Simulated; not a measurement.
# GaP (SC16): the structure under pressure, part 2 of 3

Aim: for GaP (SC16), follow the structure under pressure.

DFT PBEsol, scalar-relativistic, plane waves, PAW. The steps go on from the part before.

### Step 3. Cell and atoms relaxed at 17 GPa

It takes the final geometry of step 2.

input.yaml reads:

```yaml
crystal:
  lattice:
    - [6.2642807945, 0.0, 0.0]
    - [0.0, 6.2642807945, 0.0]
    - [0.0, 0.0, 6.2642807945]
  atoms:
    - { symbol: Ga, position: [0.1535700292, 0.1535700292, 0.1535700292] }
    - { symbol: Ga, position: [0.8464299708, 0.8464299708, 0.8464299708] }
    - { symbol: Ga, position: [0.3464299708, 0.8464299708, 0.6535700292] }
    - { symbol: Ga, position: [0.6535700292, 0.1535700292, 0.3464299708] }
    - { symbol: Ga, position: [0.6535700292, 0.3464299708, 0.8464299708] }
    - { symbol: Ga, position: [0.3464299708, 0.6535700292, 0.1535700292] }
    - { symbol: Ga, position: [0.8464299708, 0.6535700292, 0.3464299708] }
    - { symbol: Ga, position: [0.1535700292, 0.3464299708, 0.6535700292] }
    - { symbol: P, position: [0.636940228, 0.636940228, 0.636940228] }
    - { symbol: P, position: [0.363059772, 0.363059772, 0.363059772] }
    - { symbol: P, position: [0.863059772, 0.363059772, 0.136940228] }
    - { symbol: P, position: [0.136940228, 0.636940228, 0.863059772] }
    - { symbol: P, position: [0.136940228, 0.863059772, 0.363059772] }
    - { symbol: P, position: [0.863059772, 0.136940228, 0.636940228] }
    - { symbol: P, position: [0.363059772, 0.136940228, 0.863059772] }
    - { symbol: P, position: [0.636940228, 0.863059772, 0.136940228] }
scf:
  occupations: { method: gaussian, width: 0.03 }
output:
  forces: true
  stress: true
  eigenvalues: true
hamiltonian:
  xc: pbesol
basis:
  ecutwfc: 500
kpoints:
  mp_grid: { grid: [6, 6, 6] }
relax:
  f_tol: 0.005
  max_steps: 60
  cell: { stress_tol: 0.05, p_target: 17 }
```

Launch:

```
$ dft run input.yaml --threads 4 --pin off --max-ram 10240MiB --backend cpu --events-out ev --progress --plain --runs-dir out
```

The log of the run:

```text
Warning: RAYON_NUM_THREADS=4 ignored (pool sized by the plan → 4); use --threads N
Engine: dft, x86_64-unknown-linux-gnu
Pseudopotentials: kind: paw
Pseudopotential: Ga, paw, valence charge 13, recommended cutoff 420 eV (normal), Ga.paw
Pseudopotential: P, paw, valence charge 5, recommended cutoff 420 eV (normal), P.paw
Functional definition: PBEsol
  exchange = pbesol_x
  correlation = pbesol_c
Crystal: 16 atoms, lattice volume = 245.818 Å³
Basis set: ecut = 500 eV, 6235 PW (Γ), exchange–correlation on 96×96×96 points (8 copies of the dense FFT grid, shifted against one another)
Bands: 88, of which v1, the nominal top of the filled ones, is band 72 counted from 1 (71 counted from 0)
Symmetry: 24 space group operations
Space group: Pa-3 (ITA 205), of the structure as read, at distance tolerance 6.3e-5 Å
k-points: 24 of 216
Non-local potential: Ga, projectors of the file, l = 0: 2, l = 1: 2, l = 2: 3, l = 3: 1
Non-local potential: P, projectors of the file, l = 0: 2, l = 1: 2, l = 2: 2
PAW form: soft (Blöchl's): semilocal exchange-correlation on the pseudo side does not see the compensation charge
PAW frozen core: Ga, regenerated for the run's functional, and the local potential with it (the file was generated under x = pbe(κ = 0.804, μ = 0.2195149727645171), c = pbe(β = 0.06672455060314922))
PAW frozen core: P, regenerated for the run's functional, and the local potential with it (the file was generated under x = pbe(κ = 0.804, μ = 0.2195149727645171), c = pbe(β = 0.06672455060314922))
PAW one-centre angular grid: Ga, 590 points (default); XC on 64 Gauss nodes
PAW one-centre angular grid: P, 110 points (default); XC on 64 Gauss nodes
Initial density: superposition of atomic densities (neutral atoms: chi_scale 0, normalization atom), corrected by the library's trained network
Initial wavefunctions: pseudopotential atomic-orbital guess
Functional: x = pbesol(κ = 0.804, μ = 0.12345679012345678), c = pbesol(β = 0.046)
SCF iter   1: F=—  HF=-35867.393680 eV  |F-HF|=—  |Δ(HF+E_count)|=         —  Δρ=4.65e-3  dr2=5.42e-2  ethr=1.77e-3  ⟨swp⟩=7.4  Hψ=8803  notcnv=0  defer=38
preconditioner: auto → Resta (q_TF=auto, 2.496 Å⁻¹)  ε∞=4.9  [insulator: Δε(μ)=0.176 eV  Ē_g=14.336 eV  σ=0.030 eV  W_gap=1.00  n_scr=80 (ndim 8)  ℏωp=28.4 eV  f_vac=0.000  D(μ)=0.00/eV (n_scr^D=0)  ε∞_Penn≈4.9]
SCF iter   2: F=—  HF=-35867.374887 eV  |F-HF|=—  |Δ(HF+E_count)|=   1.88e-2  Δρ=2.11e-3  dr2=1.37e-2  ethr=3.77e-5  ⟨swp⟩=2.0  Hψ=4313  notcnv=0  defer=247
SCF iter   3: F=—  HF=-35867.371471 eV  |F-HF|=—  |Δ(HF+E_count)|=   3.42e-3  Δρ=8.01e-4  dr2=1.28e-3  ethr=9.50e-6  ⟨swp⟩=2.0  Hψ=3413  notcnv=0  defer=247
SCF iter   4: F=—  HF=-35867.370727 eV  |F-HF|=—  |Δ(HF+E_count)|=   7.44e-4  Δρ=2.62e-4  dr2=1.32e-4  ethr=8.92e-7  ⟨swp⟩=2.0  Hψ=3577  notcnv=0  defer=247
SCF iter   5: F=—  HF=-35867.370714 eV  |F-HF|=—  |Δ(HF+E_count)|=   1.29e-5  Δρ=4.71e-5  dr2=5.14e-6  ethr=9.14e-8  ⟨swp⟩=3.0  Hψ=3607  notcnv=0  defer=247
SCF iter   6: F=—  HF=-35867.370680 eV  |F-HF|=—  |Δ(HF+E_count)|=   3.33e-5  Δρ=9.97e-6  dr2=1.87e-7  ethr=3.57e-9  ⟨swp⟩=2.0  Hψ=3593  notcnv=0  defer=247
SCF iter   7: F=-35867.370680 eV  HF=-35867.370680 eV  |F-HF|=4.22e-10  |Δ(HF+E_count)|=   6.05e-8  Δρ=1.40e-6  dr2=3.00e-9  ethr=6.94e-11  ⟨swp⟩=11.6  Hψ=10040  notcnv=0
SCF 1 converged in 7 iterations: F = -35867.370680 eV  dr2 = 3.00e-9
relax step   1: F+E_penalty+E_count = -35867.37068042 eV  Δ(F+E_penalty+E_count) = +0.000e0 eV  max|allowed force component| = 1.182e-3 eV/Å  Δτ_max = 0.0000 Å  P = +21.990 GPa  Ω = 245.818 Å³  (7 SCF iters, dr2 threshold 1.00e-7 eV, accepted)
Crystal: 16 atoms, lattice volume = 252.777 Å³
Basis set: ecut = 500 eV, 6403 PW (Γ), exchange–correlation on 96×96×96 points (8 copies of the dense FFT grid, shifted against one another)
Initial density: handed on by an earlier stage of this run
Initial wavefunctions: those handed on with the density
iter 1 solved again at ethr=6.61e-6 eV; its pass at ethr=3.10e-3 eV (dr2=9.52e-3 eV) is discarded
SCF iter   1: F=—  HF=-35868.226551 eV  |F-HF|=—  |Δ(HF+E_count)|=         —  Δρ=1.94e-3  dr2=9.76e-3  ethr=6.61e-6  ⟨swp⟩=3.9  Hψ=9717  notcnv=0
preconditioner: auto → Resta (q_TF=auto, 2.484 Å⁻¹)  ε∞=4.9  [insulator: Δε(μ)=0.192 eV  Ē_g=14.268 eV  σ=0.030 eV  W_gap=1.00  n_scr=80 (ndim 8)  ℏωp=28.0 eV  f_vac=0.000  D(μ)=0.00/eV (n_scr^D=0)  ε∞_Penn≈4.9]
SCF iter   2: F=—  HF=-35868.224286 eV  |F-HF|=—  |Δ(HF+E_count)|=   2.26e-3  Δρ=9.72e-4  dr2=2.25e-3  ethr=6.61e-6  ⟨swp⟩=2.3  Hψ=2940  notcnv=0
SCF iter   3: F=—  HF=-35868.223872 eV  |F-HF|=—  |Δ(HF+E_count)|=   4.14e-4  Δρ=3.95e-4  dr2=2.28e-4  ethr=1.56e-6  ⟨swp⟩=2.0  Hψ=3840  notcnv=0
SCF iter   4: F=—  HF=-35868.223636 eV  |F-HF|=—  |Δ(HF+E_count)|=   2.37e-4  Δρ=1.08e-4  dr2=2.87e-5  ethr=1.58e-7  ⟨swp⟩=2.0  Hψ=3840  notcnv=0
SCF iter   5: F=—  HF=-35868.223639 eV  |F-HF|=—  |Δ(HF+E_count)|=   3.29e-6  Δρ=2.98e-5  dr2=1.99e-6  ethr=1.99e-8  ⟨swp⟩=2.0  Hψ=2667  notcnv=0
SCF iter   6: F=-35868.223639 eV  HF=-35868.223639 eV  |F-HF|=7.79e-9  |Δ(HF+E_count)|=   6.99e-8  Δρ=5.68e-6  dr2=3.71e-8  ethr=1.11e-9  ⟨swp⟩=9.8  Hψ=10826  notcnv=0
SCF 2 converged in 6 iterations: F = -35868.223639 eV  dr2 = 3.71e-8
relax step   2: F+E_penalty+E_count = -35868.22363875 eV  Δ(F+E_penalty+E_count) = -8.530e-1 eV  max|allowed force component| = 1.961e-2 eV/Å  Δτ_max = 0.0110 Å  P = +17.383 GPa  Ω = 252.777 Å³  energy of the carried Pulay correction = -6.549e-4 eV  (6 SCF iters, dr2 threshold 1.60e-6 eV, accepted)
Crystal: 16 atoms, lattice volume = 253.450 Å³
Basis set: ecut = 500 eV, 6451 PW (Γ), exchange–correlation on 96×96×96 points (8 copies of the dense FFT grid, shifted against one another)
iter 1 solved again at ethr=9.55e-8 eV; its pass at ethr=3.10e-3 eV (dr2=1.38e-4 eV) is discarded
SCF iter   1: F=—  HF=-35868.296372 eV  |F-HF|=—  |Δ(HF+E_count)|=         —  Δρ=3.20e-4  dr2=1.03e-4  ethr=9.55e-8  ⟨swp⟩=3.0  Hψ=8717  notcnv=0
preconditioner: auto → Resta (q_TF=auto, 2.483 Å⁻¹)  ε∞=4.9  [insulator: Δε(μ)=0.224 eV  Ē_g=14.243 eV  σ=0.030 eV  W_gap=1.00  n_scr=80 (ndim 8)  ℏωp=28.0 eV  f_vac=0.000  D(μ)=0.00/eV (n_scr^D=0)  ε∞_Penn≈4.9]
SCF iter   2: F=—  HF=-35868.296356 eV  |F-HF|=—  |Δ(HF+E_count)|=   1.62e-5  Δρ=1.69e-4  dr2=3.08e-5  ethr=7.12e-8  ⟨swp⟩=1.0  Hψ=2112  notcnv=0
SCF iter   3: F=—  HF=-35868.296353 eV  |F-HF|=—  |Δ(HF+E_count)|=   2.48e-6  Δρ=2.31e-5  dr2=7.74e-7  ethr=2.14e-8  ⟨swp⟩=2.0  Hψ=3781  notcnv=0
SCF iter   4: F=-35868.296352 eV  HF=-35868.296353 eV  |F-HF|=1.63e-7  |Δ(HF+E_count)|=   7.22e-7  Δρ=1.24e-5  dr2=2.78e-7  ethr=2.54e-10  ⟨swp⟩=9.0  Hψ=10996  notcnv=0
SCF 3 converged in 4 iterations: F = -35868.296352 eV  dr2 = 2.78e-7
relax step   3: F+E_penalty+E_count = -35868.29635237 eV  Δ(F+E_penalty+E_count) = -7.271e-2 eV  max|allowed force component| = 1.143e-2 eV/Å  Δτ_max = 0.0033 Å  P = +17.003 GPa  Ω = 253.450 Å³  energy of the carried Pulay correction = -7.172e-4 eV  (4 SCF iters, dr2 threshold 3.66e-7 eV, accepted)
Crystal: 16 atoms, lattice volume = 253.542 Å³
iter 1 solved again at ethr=8.55e-8 eV; its pass at ethr=3.10e-3 eV (dr2=1.23e-4 eV) is discarded
SCF iter   1: F=—  HF=-35868.306425 eV  |F-HF|=—  |Δ(HF+E_count)|=         —  Δρ=3.63e-4  dr2=1.26e-4  ethr=8.55e-8  ⟨swp⟩=4.0  Hψ=9593  notcnv=0
preconditioner: auto → Resta (q_TF=auto, 2.483 Å⁻¹)  ε∞=4.9  [insulator: Δε(μ)=0.240 eV  Ē_g=14.241 eV  σ=0.030 eV  W_gap=1.00  n_scr=80 (ndim 8)  ℏωp=28.0 eV  f_vac=0.000  D(μ)=0.00/eV (n_scr^D=0)  ε∞_Penn≈4.9]
SCF iter   2: F=—  HF=-35868.306410 eV  |F-HF|=—  |Δ(HF+E_count)|=   1.45e-5  Δρ=1.94e-4  dr2=3.71e-5  ethr=8.55e-8  ⟨swp⟩=1.0  Hψ=2112  notcnv=0
SCF iter   3: F=—  HF=-35868.306399 eV  |F-HF|=—  |Δ(HF+E_count)|=   1.13e-5  Δρ=1.97e-5  dr2=5.83e-7  ethr=2.58e-8  ⟨swp⟩=2.9  Hψ=3861  notcnv=0
SCF iter   4: F=—  HF=-35868.306386 eV  |F-HF|=—  |Δ(HF+E_count)|=   1.27e-5  Δρ=1.02e-5  dr2=1.62e-7  ethr=4.05e-10  ⟨swp⟩=2.0  Hψ=3840  notcnv=0
SCF iter   5: F=-35868.306386 eV  HF=-35868.306386 eV  |F-HF|=2.33e-10  |Δ(HF+E_count)|=   1.77e-7  Δρ=1.57e-6  dr2=6.66e-9  ethr=5.67e-12  ⟨swp⟩=6.7  Hψ=11738  notcnv=0
SCF 4 converged in 5 iterations: F = -35868.306386 eV  dr2 = 6.66e-9
relax step   4: F+E_penalty+E_count = -35868.30638626 eV  Δ(F+E_penalty+E_count) = -1.003e-2 eV  max|allowed force component| = 3.276e-3 eV/Å  Δτ_max = 0.0038 Å  P = +16.971 GPa  Ω = 253.542 Å³  energy of the carried Pulay correction = -7.258e-4 eV  (5 SCF iters, dr2 threshold 8.16e-9 eV, accepted)
Initial wavefunctions: pseudopotential atomic-orbital guess (no wavefunctions were taken with the density)
iter 1 solved again at ethr=8.14e-8 eV; its pass at ethr=3.10e-3 eV (dr2=1.17e-4 eV) is discarded
SCF iter   1: F=—  HF=-35868.306991 eV  |F-HF|=—  |Δ(HF+E_count)|=         —  Δρ=1.30e-4  dr2=1.13e-6  ethr=8.14e-8  ⟨swp⟩=4.0  Hψ=15841  notcnv=0
preconditioner: auto → Resta (q_TF=auto, 2.483 Å⁻¹)  ε∞=4.9  [insulator: Δε(μ)=0.238 eV  Ē_g=14.241 eV  σ=0.030 eV  W_gap=1.00  n_scr=80 (ndim 8)  ℏωp=28.0 eV  f_vac=0.000  D(μ)=0.00/eV (n_scr^D=0)  ε∞_Penn≈4.9]
SCF iter   2: F=—  HF=-35868.307164 eV  |F-HF|=—  |Δ(HF+E_count)|=   1.73e-4  Δρ=6.72e-5  dr2=5.40e-7  ethr=7.85e-10  ⟨swp⟩=2.1  Hψ=3843  notcnv=0
SCF iter   3: F=—  HF=-35868.307183 eV  |F-HF|=—  |Δ(HF+E_count)|=   1.83e-5  Δρ=1.01e-5  dr2=1.40e-8  ethr=3.75e-10  ⟨swp⟩=2.0  Hψ=3406  notcnv=0
SCF iter   4: F=—  HF=-35868.307183 eV  |F-HF|=—  |Δ(HF+E_count)|=   3.57e-7  Δρ=1.73e-6  dr2=7.82e-10  ethr=9.74e-12  ⟨swp⟩=2.0  Hψ=3841  notcnv=0
SCF iter   5: F=-35868.307183 eV  HF=-35868.307183 eV  |F-HF|=6.98e-10  |Δ(HF+E_count)|=   1.23e-8  Δρ=4.27e-7  dr2=4.64e-11  ethr=1.00e-12  ⟨swp⟩=7.0  Hψ=9513  notcnv=0
SCF 5 converged in 5 iterations: F = -35868.307183 eV  dr2 = 4.64e-11
relax step   5: F+E_penalty+E_count = -35868.30718317 eV  Δ(F+E_penalty+E_count) = -7.969e-4 eV  max|allowed force component| = 3.264e-3 eV/Å  Δτ_max = 0.0000 Å  P = +16.975 GPa  Ω = 253.542 Å³  stress off target by 2.54e-2 GPa  SCF on the basis re-selected at this cell (its energy is not comparable with the rows above)  (5 SCF iters)
basis re-selected at this cell: Δ(F+E_penalty+E_count) = -7.969e-4 eV, ΔP = +0.003 GPa vs the last step (what re-selecting the basis moved, of the pressure what is left beyond the Pulay correction that the steps carried, after the strain that the cell walked since its last selection, with what the two solves' SCF thresholds leave and, on support functions, any second-order correction that the steps lacked; it is no measure of the basis error at this ecutwfc). This SCF's stress stands 2.54e-2 GPa from its target on what of the cell is left free (relax.cell.stress_tol is 5.00e-2 GPa) and its largest allowed force component is 3.26e-3 eV/Å (relax.f_tol is 5.00e-3 eV/Å): within both
SCF converged after 5 iterations
Free energy (F): -35868.307183 eV
Harris-Foulkes:  -35868.307183 eV  (|F-HF|=6.98e-10)
Internal energy: -35868.307183 eV  (E = F + TS)
E sigma→0 (E₀):  -35868.307183 eV
Fermi energy:    11.115079 eV
--- Per-component energies (eV) ---
  E_band       = -59.318362
  E_kinetic    = 1530.081375
  E_local      = -15829.717730  (includes V_loc(G=0)·N_el)
  E_nonlocal   = 3681.960115
  E_hartree    = 7437.621200
  E_xc         = -1059.585028
  E_vxc        = -980.736717  (∫ρ·V_xc dr)
  E_paw        = -20021.325433  (= ΣΔE_a)
  E_vpaw       = -3336.147434  (= ΣTr[D̂ρ^β])
  E_aug_tail   = -0.000334  (compensation charges beyond the density's cutoff)
  E_ewald      = -11614.613939
  E_core_change = 7.272591  (= ΣΔE_core)
  E_smearing   = -0.000000  (= −TS)
  E_closure    = -0.000000  (closes the sum)
  Σ components = -35868.307183   (vs F -35868.307183, Δ=0.00e0)
--- Forces (eV/Å), atoms counted from 1 ---
  atom   1  Ga     0.00326400     0.00326400     0.00326400
  atom   2  Ga    -0.00326400    -0.00326400    -0.00326400
  atom   3  Ga    -0.00326400    -0.00326400     0.00326400
  atom   4  Ga     0.00326400     0.00326400    -0.00326400
  atom   5  Ga     0.00326400    -0.00326400    -0.00326400
  atom   6  Ga    -0.00326400     0.00326400     0.00326400
  atom   7  Ga    -0.00326400     0.00326400    -0.00326400
  atom   8  Ga     0.00326400    -0.00326400     0.00326400
  atom   9  P      0.00270809     0.00270809     0.00270809
  atom  10  P     -0.00270809    -0.00270809    -0.00270809
  atom  11  P     -0.00270809    -0.00270809     0.00270809
  atom  12  P      0.00270809     0.00270809    -0.00270809
  atom  13  P      0.00270809    -0.00270809    -0.00270809
  atom  14  P     -0.00270809     0.00270809     0.00270809
  atom  15  P     -0.00270809     0.00270809    -0.00270809
  atom  16  P      0.00270809    -0.00270809     0.00270809
  max |Σ_I F_I| component: 4.60e-17 eV/Å
--- Stress (GPa, compression-positive) ---
       16.974574      -0.000000       0.000000
       -0.000000      16.974574      -0.000000
        0.000000      -0.000000      16.974574
  P = ⅓ Tr σ = 16.9746 GPa (169.746 kbar)
--- Band table (eV; the first three rows and the last of 24) ---
  k-point 0: bands = ["-4.7134", "-4.7134", "-4.7134", "-4.7053", "-4.6471", "-4.6471", "-4.6471", "-4.5281", "-4.5227", "-4.5227", "-4.5227", "-4.5111", "-4.5111", "-4.5111", "-4.5022", "-4.5022", "-4.4990", "-4.4990", "-4.4990", "-4.4637", "-4.4637", "-4.4637", "-4.4604", "-4.4604", "-4.4445", "-4.4445", "-4.4445", "-4.4081", "-4.4081", "-4.4081", "-4.3983", "-4.3983", "-4.3936", "-4.3936", "-4.3936", "-4.3885", "-4.3885", "-4.3680", "-4.3680", "-4.3680", "-3.7870", "-0.9690", "-0.9690", "-0.9690", "-0.1935", "-0.1935", "-0.1935", "0.7906", "2.7336", "2.7336", "2.7336", "3.7052", "3.7052", "3.7052", "5.1788", "5.1788", "6.0056", "6.0718", "6.0718", "6.0718", "6.8426", "6.8426", "6.8426", "7.6925", "7.6925", "7.6925", "8.4597", "8.9615", "8.9615", "10.9939", "10.9939", "10.9939", "11.2322", "13.4976", "13.4976", "13.4976", "14.0480", "14.3247", "14.3247", "14.3247", "14.4743", "14.4743", "14.4743", "14.5330", "14.5330", "14.5330", "15.1771", "16.2496"]
  k-point 1: bands = ["-4.7187", "-4.7175", "-4.7130", "-4.7000", "-4.6587", "-4.6526", "-4.6394", "-4.5390", "-4.5270", "-4.5243", "-4.5135", "-4.5099", "-4.5099", "-4.5067", "-4.5063", "-4.5018", "-4.5007", "-4.4969", "-4.4914", "-4.4655", "-4.4644", "-4.4634", "-4.4618", "-4.4603", "-4.4448", "-4.4414", "-4.4410", "-4.4223", "-4.4069", "-4.4066", "-4.3997", "-4.3967", "-4.3945", "-4.3937", "-4.3893", "-4.3881", "-4.3857", "-4.3712", "-4.3640", "-4.3627", "-3.6847", "-1.5178", "-0.9020", "-0.8827", "-0.1958", "-0.1387", "0.1485", "0.6781", "2.5898", "2.6044", "2.7426", "3.5180", "3.7422", "4.2512", "4.9036", "5.3566", "5.6311", "6.2114", "6.2229", "6.4685", "6.6212", "6.6445", "7.1762", "7.5881", "8.1231", "8.1297", "8.3862", "8.8785", "8.9864", "10.3125", "10.7292", "10.8265", "11.4879", "12.9511", "13.1854", "13.4686", "13.6198", "13.9041", "13.9598", "14.1023", "14.3094", "14.4297", "14.4869", "15.1579", "15.2505", "15.2578", "15.5843", "15.6049"]
  k-point 2: bands = ["-4.7259", "-4.7253", "-4.7094", "-4.6907", "-4.6805", "-4.6652", "-4.6193", "-4.5634", "-4.5297", "-4.5206", "-4.5176", "-4.5099", "-4.5091", "-4.5043", "-4.5037", "-4.5021", "-4.4962", "-4.4907", "-4.4822", "-4.4751", "-4.4662", "-4.4649", "-4.4603", "-4.4602", "-4.4432", "-4.4353", "-4.4345", "-4.4323", "-4.4060", "-4.4026", "-4.4014", "-4.4002", "-4.3936", "-4.3921", "-4.3890", "-4.3888", "-4.3801", "-4.3775", "-4.3572", "-4.3551", "-3.3867", "-2.2689", "-0.7136", "-0.6328", "-0.2565", "0.0068", "0.1238", "0.4299", "2.3907", "2.6024", "2.9852", "3.4716", "3.7933", "4.4091", "4.9884", "5.1495", "5.6313", "5.9843", "6.4107", "6.5379", "6.8266", "7.2384", "7.4774", "7.6051", "8.3451", "8.5415", "8.6742", "8.8797", "9.1012", "9.5987", "9.9891", "10.4271", "11.8353", "11.9792", "12.4019", "12.8965", "13.2892", "13.8341", "13.8773", "13.8911", "14.4958", "14.5043", "14.7020", "14.9913", "15.2096", "15.2323", "15.7006", "15.7521"]
  k-point 23: bands = ["-4.7105", "-4.7105", "-4.7105", "-4.7105", "-4.6756", "-4.6756", "-4.6756", "-4.6756", "-4.5130", "-4.5130", "-4.5130", "-4.5130", "-4.5037", "-4.5037", "-4.5037", "-4.5037", "-4.4899", "-4.4899", "-4.4899", "-4.4899", "-4.4577", "-4.4577", "-4.4577", "-4.4577", "-4.4144", "-4.4144", "-4.4144", "-4.4144", "-4.4091", "-4.4091", "-4.4091", "-4.4091", "-4.3739", "-4.3739", "-4.3739", "-4.3739", "-4.3738", "-4.3738", "-4.3738", "-4.3738", "-1.4929", "-1.4929", "-1.4929", "-1.4929", "-1.0323", "-1.0323", "-1.0323", "-1.0323", "4.3871", "4.3871", "4.3871", "4.3871", "5.1549", "5.1549", "5.1549", "5.1549", "6.8774", "6.8774", "6.8774", "6.8774", "7.3281", "7.3281", "7.3281", "7.3281", "7.3307", "7.3307", "7.3307", "7.3307", "7.9566", "7.9566", "7.9566", "7.9566", "13.0907", "13.0907", "13.0907", "13.0907", "14.0213", "14.0213", "14.0213", "14.0213", "14.1674", "14.1674", "14.1674", "14.1674", "14.8876", "14.8876", "14.8876", "14.8876"]
--- Relaxed structure (4 steps of the walk, 4 accepted, 1 SCFs on fresh bases) ---
  F+E_penalty+E_count = -35868.30718317 eV   max|allowed force component| = 3.264e-3 eV/Å   (the final SCF, on the basis selected at the relaxed cell)
  cell:  # Å, volume = 253.5420 Å³
    - [6.329216793555589, 2.1056834058633778e-32, 0.0]
    - [2.1570415377137042e-32, 6.329216793555589, 0.0]
    - [-5.135813185032629e-34, 0.0, 6.329216793555589]
  atoms:
    - { symbol: Ga, position: [0.15407443136316012, 0.15407443136316012, 0.15407443136316012] }
    - { symbol: Ga, position: [0.8459255686368399, 0.8459255686368399, 0.8459255686368399] }
    - { symbol: Ga, position: [0.3459255686368398, 0.8459255686368399, 0.6540744313631601] }
    - { symbol: Ga, position: [0.6540744313631601, 0.15407443136316012, 0.3459255686368398] }
    - { symbol: Ga, position: [0.6540744313631601, 0.3459255686368398, 0.8459255686368399] }
    - { symbol: Ga, position: [0.3459255686368398, 0.6540744313631601, 0.15407443136316012] }
    - { symbol: Ga, position: [0.8459255686368399, 0.6540744313631601, 0.3459255686368398] }
    - { symbol: Ga, position: [0.15407443136316012, 0.3459255686368398, 0.6540744313631601] }
    - { symbol: P, position: [0.6376745541487548, 0.6376745541487548, 0.6376745541487548] }
    - { symbol: P, position: [0.3623254458512452, 0.3623254458512452, 0.3623254458512452] }
    - { symbol: P, position: [0.8623254458512452, 0.3623254458512452, 0.13767455414875482] }
    - { symbol: P, position: [0.13767455414875482, 0.6376745541487548, 0.8623254458512452] }
    - { symbol: P, position: [0.13767455414875482, 0.8623254458512452, 0.3623254458512452] }
    - { symbol: P, position: [0.8623254458512452, 0.13767455414875482, 0.6376745541487548] }
    - { symbol: P, position: [0.3623254458512452, 0.13767455414875482, 0.8623254458512452] }
    - { symbol: P, position: [0.6376745541487548, 0.8623254458512452, 0.13767455414875482] }
```

Wall time 27 s (4 threads of Intel Xeon 6975P-C (Granite Rapids), shared host); peak memory 1.3 GiB.

Relaxation path:

```
step  energy from step 1 (eV/cell)  largest force component (eV/Å)  pressure (GPa)  volume (Å³)
   1                        0.0000                          0.0012           21.99       245.82
   2                       -0.8530                          0.0196           17.38       252.78
   3                       -0.9257                          0.0114           17.00       253.45
   4                       -0.9357                          0.0033           16.97       253.54
   5                       -0.9365                          0.0033           16.97       253.54
```

Step 1 is the start. Step 5 repeats the geometry before it on a plane-wave basis chosen anew for that cell, so its energy need not be comparable with the rows above.

«Before» is this run's own start.

|  | before | after | change |
| --- | --- | --- | --- |
| a (Å) | 6.264 | 6.329 | +1.0 % |
| b (Å) | 6.264 | 6.329 | +1.0 % |
| c (Å) | 6.264 | 6.329 | +1.0 % |
| volume (Å³/atom) | 15.36 | 15.85 | +3.1 % |
| shortest distance (Å) | 2.246 | 2.271 | +1.1 % |
| space group (0.01 Å) | Pa-3 | Pa-3 | same |

Forces and stress were held to the start's 24 operations: a distortion of lower symmetry was not tested.

[end of part 2 of 3]
